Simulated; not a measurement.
# Ta2Se2N: the cost of one run

Computed with an electronic-structure code (DFT PBE+D3(BJ), scalar-relativistic, plane waves, PAW, unless a step's input says otherwise).

## 1. The structure to begin with

It takes space group P-3m1 (No. 164, trigonal). Conventional cell: a = 3.181 Å, b = 3.181 Å, c = 24.697 Å, α = 90.00°, β = 90.00°, γ = 120.00°. Around Ta (site symmetry 3m) lie 3 N at 2.24 Å and 3 Se at 2.76 Å. N (site symmetry -3m) has 6 Ta at 2.24 Å as nearest neighbours. Se (site symmetry 3m) has 3 Ta at 2.76 Å as nearest neighbours.

As a file:

```
Ta N Se
1.0
     3.18080    0.00000    0.00000
    -1.59040    2.75465    0.00000
     0.00000    0.00000   24.69667
Ta N Se
2 1 2
Direct
  0.33333 0.66667 0.55193
  0.66667 0.33333 0.44807
  0.00000 0.00000 0.50000
  0.00000 0.00000 0.63558
  0.00000 0.00000 0.36442
```

Free-standing sheet.

## 2. Relaxing the sheet and its cell in the plane

Contents of input.yaml:

```yaml
crystal:
  lattice:
    - [3.1808, 0.0, 0.0]
    - [-1.5904, 2.7546536, 0.0]
    - [0.0, 0.0, 24.696672116]
  atoms:
    - { symbol: Ta, position: [0.33333333, 0.66666667, 0.5519347704] }
    - { symbol: Ta, position: [0.66666667, 0.33333333, 0.4480652296] }
    - { symbol: "N", position: [0.0, 0.0, 0.5] }
    - { symbol: Se, position: [0.0, 0.0, 0.6355784311] }
    - { symbol: Se, position: [0.0, 0.0, 0.3644215689] }
basis:
  ecutwfc: 420
  fft_grid_basis: typed
kpoints:
  mp_grid: { grid: [12, 12, 1] }
hamiltonian:
  xc: pbe
  dispersion: d3bj
scf:
  occupations: { method: gaussian, width: 0.05 }
output:
  forces: true
  eigenvalues: true
  stress: true
efield:
  axis: 3
  dipole_correction: true
  ramp_width: 0.04
relax:
  adjacent_minimum: "off"
  f_tol: 0.02
  max_steps: 60
  cell: { fix: [c, alpha, beta], stress_tol: 0.05 }
```

The run is started by

```
dft run input.yaml --threads 1 --pin off --max-ram 2211MiB --backend cpu --events-out ev --progress --plain --runs-dir out
```

Q: Estimate wall time and peak memory on 1 thread of Arm Neoverse V1, shared host.

About 1.9 min, with a peak of 0.49 GiB.
